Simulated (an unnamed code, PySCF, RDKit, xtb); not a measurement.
# AlSiH5O2: a search for the lowest isomer, part 3 of 3

Task: start from the formula AlSiH5O2, draw up candidate structures, narrow them down in stages, and characterise the one that lies lowest at 298.15 K.

xtb, the unnamed code and PySCF; isolated molecules. The steps go on from the part before.

## Step 17: Electronic excitations (TD-B3LYP/def2-SVPD)

An in-house driver calls PySCF's response routines at TD-B3LYP/def2-SVPD; it has no typed input.

Standard output:

```text
coarse grid: 8520 points
cycle   1  E = -684.9528289154  dE =  1.739e-01  |g| = 1.119e+00  |ddm| = 4.152e+00
cycle   2  E = -684.1964665352  dE =  7.564e-01  |g| = 2.206e+00  |ddm| = 3.576e+00
cycle   3  E = -685.1895245512  dE = -9.931e-01  |g| = 8.750e-02  |ddm| = 2.384e+00
cycle   4  E = -685.1913198238  dE = -1.795e-03  |g| = 3.910e-02  |ddm| = 2.121e-01
cycle   5  E = -685.1915835879  dE = -2.638e-04  |g| = 2.257e-02  |ddm| = 5.926e-02
cycle   6  E = -685.1916800386  dE = -9.645e-05  |g| = 1.466e-03  |ddm| = 1.979e-02
cycle   7  E = -685.1916805981  dE = -5.595e-07  |g| = 4.581e-04  |ddm| = 3.962e-03
final grid: 73096 points
cycle   8  E = -685.2962440367  dE = -1.224e-05  |g| = 1.770e-03  |ddm| = 4.117e-02
cycle   9  E = -685.2962430012  dE =  1.036e-06  |g| = 2.991e-03  |ddm| = 4.562e-03
cycle  10  E = -685.2962446576  dE = -1.656e-06  |g| = 1.718e-04  |ddm| = 2.800e-03
cycle  11  E = -685.2962446631  dE = -5.462e-09  |g| = 1.029e-04  |ddm| = 4.055e-04
cycle  12  E = -685.2962446650  dE = -1.957e-09  |g| = 3.488e-05  |ddm| = 1.389e-04
cycle  13  E = -685.2962446653  dE = -2.351e-10  |g| = 4.342e-06  |ddm| = 4.801e-05
converged SCF energy = -685.2962446653

Static polarisability (au): isotropic 59.902, principal 53.179 58.739 67.789

Singlet excitations
state   eV       nm        f      main configurations
  1   6.6953    185.2   0.00917   H->L 0.94
  2   6.8029    182.3   0.00200   H-1->L 0.90
  3   6.8638    180.6   0.00712   H->L+1 0.90
  4   7.2616    170.7   0.05289   H-1->L+1 0.92
  5   7.3645    168.4   0.02880   H-2->L 0.88
  6   7.6379    162.3   0.06456   H-4->L 0.52, H-2->L+1 0.27, H->L+2 0.09
  7   7.8256    158.4   0.01693   H->L+2 0.76, H-2->L+1 0.10
  8   7.8292    158.4   0.00226   H-4->L+1 0.93

Triplet excitations (Tamm-Dancoff, eV): 6.3935 6.5813 6.6029
```

The roots found:

```
excited state  energy (eV)  strength
            1        6.695    0.0092
            2        6.803    0.0020
            3        6.864    0.0071
            4        7.262    0.0529
            5        7.364    0.0288
            6        7.638    0.0646
            7        7.826    0.0169
            8        7.829    0.0023
```

## Step 18: NMR shieldings (GIAO PBE0/pcSseg-1)

An in-house driver calls PySCF's response routines at GIAO PBE0/pcSseg-1; it has no typed input.

Standard output:

```text
coarse grid: 8520 points
cycle   1  E = -684.8283435408  dE =  1.516e-01  |g| = 1.086e+00  |ddm| = 2.718e+00
cycle   2  E = -684.3842140620  dE =  4.441e-01  |g| = 1.848e+00  |ddm| = 1.852e+00
cycle   3  E = -685.0363190594  dE = -6.521e-01  |g| = 8.611e-02  |ddm| = 1.345e+00
cycle   4  E = -685.0375396889  dE = -1.221e-03  |g| = 4.710e-02  |ddm| = 9.217e-02
cycle   5  E = -685.0378909532  dE = -3.513e-04  |g| = 1.682e-02  |ddm| = 3.558e-02
cycle   6  E = -685.0379402385  dE = -4.929e-05  |g| = 1.159e-03  |ddm| = 9.410e-03
cycle   7  E = -685.0379405245  dE = -2.860e-07  |g| = 3.851e-04  |ddm| = 1.656e-03
final grid: 73096 points
cycle   8  E = -685.0801035481  dE = -6.650e-06  |g| = 8.045e-03  |ddm| = 9.709e-03
cycle   9  E = -685.0800861093  dE =  1.744e-05  |g| = 1.286e-02  |ddm| = 1.117e-02
cycle  10  E = -685.0801142129  dE = -2.810e-05  |g| = 3.636e-04  |ddm| = 7.126e-03
cycle  11  E = -685.0801142262  dE = -1.333e-08  |g| = 2.597e-04  |ddm| = 3.702e-04
cycle  12  E = -685.0801142379  dE = -1.171e-08  |g| = 2.402e-05  |ddm| = 1.453e-04
cycle  13  E = -685.0801142380  dE = -8.629e-11  |g| = 4.046e-06  |ddm| = 2.053e-05
converged SCF energy = -685.0801142380

GIAO shielding tensors (ppm)
atom      isotropic    diamagn.    paramagn.     s11        s22        s33       span
  0 Al     455.688     795.189    -339.500    401.880    457.336    507.849    105.969
  1 O      293.563     389.145     -95.581    237.622    285.274    357.794    120.172
  2 O      297.239     398.978    -101.739    265.014    310.358    316.345     51.331
  3 Si     394.493     877.789    -483.296    353.129    354.523    475.827    122.699
  4 H       29.345      31.049      -1.704     21.748     23.193     43.095     21.347
  5 H       27.430      28.982      -1.552     23.678     25.242     33.371      9.693
  6 H       26.194      27.359      -1.165     22.984     24.614     30.984      8.000
  7 H       26.205      28.977      -2.772     23.015     24.559     31.041      8.026
  8 H       26.179      26.936      -0.758     23.020     24.513     31.003      7.984
```

Isotropic shieldings, averaged over atoms that the bond graph makes equivalent (absolute, not shifts):

```
     atoms  shielding (ppm)
       Al1            455.7
        O2            293.6
        O3            297.2
       Si4            394.5
        H5            29.35
        H6            27.43
H7, H8, H9            26.19
```

## Step 19: The cation at the same geometry (PBE0/def2-TZVPD)

Input file input.yaml:

```yaml
crystal:
  periodic: [false, false, false]
  atoms:
    - {symbol: Al, position_ang: [-0.276062, -1.475952, 0.858765]}
    - {symbol: O, position_ang: [0.209327, -1.185595, 2.459003]}
    - {symbol: O, position_ang: [-1.812042, -1.008943, 0.304524]}
    - {symbol: Si, position_ang: [-3.297078, -0.580340, -0.268183]}
    - {symbol: H, position_ang: [-0.296805, -0.761722, 3.157302]}
    - {symbol: H, position_ang: [0.746843, -2.190072, -0.083745]}
    - {symbol: H, position_ang: [-4.193634, -0.183704, 0.858533]}
    - {symbol: H, position_ang: [-3.177295, 0.574485, -1.206146]}
    - {symbol: H, position_ang: [-3.927031, -1.723403, -0.992239]}
basis:
  gaussian:
    orbitals: def2-TZVPD
total_charge: 1
magnetization:
  spin_polarized: true
  initial_magnetization: 1
hamiltonian:
  xc: pbe0
```

Run with:

```bash
$ dft run input.yaml --threads 1 --pin off --max-ram 2610MiB --events-out events.jsonl --progress --plain --runs-dir runs
```

Standard output, cut to the lines that bear on the results:

```text
Warning: RAYON_NUM_THREADS=1 ignored (pool sized by the plan → 1); use --threads N
[... 2 set-up lines as earlier in the session ...]
[...]
1213 factors; their error is unknown
[...]
mean field -18634.81453782 eV, -684.8168031340 hartree, gradient 7.9e-6 eV, S^2 0.760481; 7 other end points of the search recorded, 0 dependent functions left out
reference -18634.81457832 eV, -684.8168046223 hartree; 24, 23 occupied and 187, 188 virtual orbitals, 1213 factors
Total energy: -18634.81457832 eV, -684.8168046223 hartree
```

Wall time 1.9 min (1 thread of Arm Neoverse N1, shared host); peak memory 0.83 GiB.

Difference from the parent: 10.63 eV.

## Step 20: The anion at the same geometry (PBE0/def2-TZVPD)

Edit input.yaml of step 19 so:

```diff
@@ -15,3 +15,7 @@
     orbitals: def2-TZVPD
-total_charge: 1
+hamiltonian:
+  xc: {name: PBE0}
+scf:
+  lower_state_search: "off"
+total_charge: -1
 magnetization:
@@ -19,3 +23 @@
   initial_magnetization: 1
-hamiltonian:
-  xc: pbe0
```

Run with:

```bash
$ dft run input.yaml --threads 1 --pin off --max-ram 2610MiB --events-out events.jsonl --progress --plain --runs-dir runs
```

Standard output, cut to the lines that bear on the results:

```text
Warning: RAYON_NUM_THREADS=1 ignored (pool sized by the plan → 1); use --threads N
[... 2 set-up lines as earlier in the session ...]
[...]
1213 factors; their error is unknown
[...]
mean field -18644.94326709 eV, -685.1890270691 hartree, gradient 5.8e-6 eV, S^2 0.750940; 0 other end points of the search recorded, 0 dependent functions left out
reference -18644.94331239 eV, -685.1890287337 hartree; 25, 24 occupied and 186, 187 virtual orbitals, 1213 factors
Total energy: -18644.94331239 eV, -685.1890287337 hartree
Checks for a lower state left out: stability, starts, cluster_reference, orbital_swaps, neighbouring_geometries, increment
```

Run time: 23 s. Hardware: 1 thread of Arm Neoverse N1, shared host; peak memory 0.53 GiB.

Parent less the species with the added electron: -0.50 eV. The extra electron isn't bound at this geometry, so the number measures the basis, not the molecule.

## Step 21: The triplet at the same geometry (PBE0/def2-TZVPD)

Edit input.yaml of step 20 so:

```diff
@@ -13,11 +13,4 @@
 basis:
-  gaussian:
-    orbitals: def2-TZVPD
-hamiltonian:
-  xc: {name: PBE0}
-scf:
-  lower_state_search: "off"
-total_charge: -1
-magnetization:
-  spin_polarized: true
-  initial_magnetization: 1
+  gaussian: {orbitals: def2-TZVPD}
+magnetization: {spin_polarized: true, initial_magnetization: 2}
+hamiltonian: {xc: pbe0}
```

Run with:

```bash
$ dft run input.yaml --threads 1 --pin off --max-ram 2610MiB --events-out events.jsonl --progress --plain --runs-dir runs
```

Standard output, cut to the lines that bear on the results:

```text
Warning: RAYON_NUM_THREADS=1 ignored (pool sized by the plan → 1); use --threads N
[... 2 set-up lines as earlier in the session ...]
[...]
1213 factors; their error is unknown
[...]
mean field -18638.92971711 eV, -684.9680331835 hartree, gradient 9.0e-6 eV, S^2 2.009447; 7 other end points of the search recorded, 0 dependent functions left out
reference -18638.92977621 eV, -684.9680353554 hartree; 25, 23 occupied and 186, 188 virtual orbitals, 1213 factors
Total energy: -18638.92977621 eV, -684.9680353554 hartree
```

Wall time 2.8 min (1 thread of Arm Neoverse N1, shared host); peak memory 0.85 GiB.

It lies 6.51 eV above the singlet.

## Step 22: Stability of the closed-shell solution (PBE0/def2-SVP)

Input file start.xyz:

```xyz
9
AlH5O2Si
Al    -0.276062    -1.475952     0.858765
O      0.209327    -1.185595     2.459003
O     -1.812042    -1.008943     0.304524
Si    -3.297078    -0.580340    -0.268183
H     -0.296805    -0.761722     3.157302
H      0.746843    -2.190072    -0.083745
H     -4.193634    -0.183704     0.858533
H     -3.177295     0.574485    -1.206146
H     -3.927031    -1.723403    -0.992239
```

Input file input.py:

```python
from pyscf import gto, dft

mol = gto.M(
    atom='start.xyz',
    verbose=3,
    basis='def2-svp',
    spin=0,
    max_memory=1860,
    charge=0,
)

myscf = dft.RKS(mol)
myscf.xc = 'pbe0'
myscf = myscf.density_fit(auxbasis='def2-universal-jkfit')
myscf.max_cycle = 100
myscf.grids.level = 3
myscf.kernel()
if not myscf.converged:
    myscf = myscf.newton().run(myscf.mo_coeff, myscf.mo_occ)

e_tot = myscf.e_tot
print('E(%s) = %.9f' % ('PBE0', e_tot))
mo_i, mo_e, stable_i, stable_e = myscf.stability(internal=True, external=True, return_status=True)
print('stable: internal', stable_i, 'external', stable_e)
```

Run with:

```bash
$ OMP_NUM_THREADS=1 python input.py
```

Standard output:

```text
converged SCF energy = -684.822109103145
E(PBE0) = -684.822109103
<class 'pyscf.df.df_jk.DFRKS'> wavefunction is stable in the internal stability analysis
<class 'pyscf.df.df_jk.DFRKS'> wavefunction is stable in the real -> complex stability analysis
<class 'pyscf.df.df_jk.DFRKS'> wavefunction is stable in the RHF/RKS -> UHF/UKS stability analysis
stable: internal True external True
```

## Step 23: Results

This closing draws on all 3 parts.

```
                                                        quantity                                                                                value
                                          lowest structure found                                                      [OH][AlH][O][SiH3], singlet, C1
                                                   next finalist                                  O[SiH2][O][AlH2], singlet, 8.9 kcal/mol higher in G
                       share at equilibrium, among the finalists                                                                              100.0 %
                                                          funnel  41 starts, 32 minima at GFN2-xTB, 12 screening runs, 1 rescued, 4 relaxed, 3 ranked
harmonic wavenumbers, lowest and highest (B3LYP-D3(BJ)/def2-SVP)                                                                      9 and 3929 cm⁻¹
                             rotational constants, same geometry                                                        0.5774, 0.05922, 0.05475 cm⁻¹
                                 dipole moment (PBE0/def2-TZVPD)                                                                               0.86 D
                                   HOMO energy (PBE0/def2-TZVPD)                                                                             -8.66 eV
                                   LUMO energy (PBE0/def2-TZVPD)                                                                             -0.65 eV
                                 HOMO–LUMO gap (PBE0/def2-TZVPD)                                                                              8.01 eV
                          lowest excitation (TD-B3LYP/def2-SVPD)                                                                  6.70 eV (f = 0.009)
             lowest triplet excitation, same level, Tamm-Dancoff                                                                              6.39 eV
                                      vertical ionisation energy                                                                             10.63 eV
                                      vertical electron affinity                                   -0.50 eV (unbound: the value depends on the basis)
                                   vertical triplet less singlet                                                                             +6.51 eV
```

`[OH][AlH][O][SiH3]` comes out lowest. Among the finalists first place is clear (8.9 kcal/mol); structures outside the list aren't covered. GFN2-xTB, r2SCAN-D4/def2-SVP, B3LYP-D3(BJ)/def2-SVP, HF/def2-SVP and MP2/def2-SVP already put its bonding pattern lowest among the structures in one piece; HF/STO-3G favours the singlet [O]1[AlH2][OH][SiH2]1 ‡. Lowest found is not proven lowest: the search is finite, and each finalist counts with one conformer. Patterns outside the rules of the enumeration were met only by chance.

‡ marks the bonded skeleton alone, with all bonds drawn single: no Lewis structure was assigned that passes a check against the bond lengths.
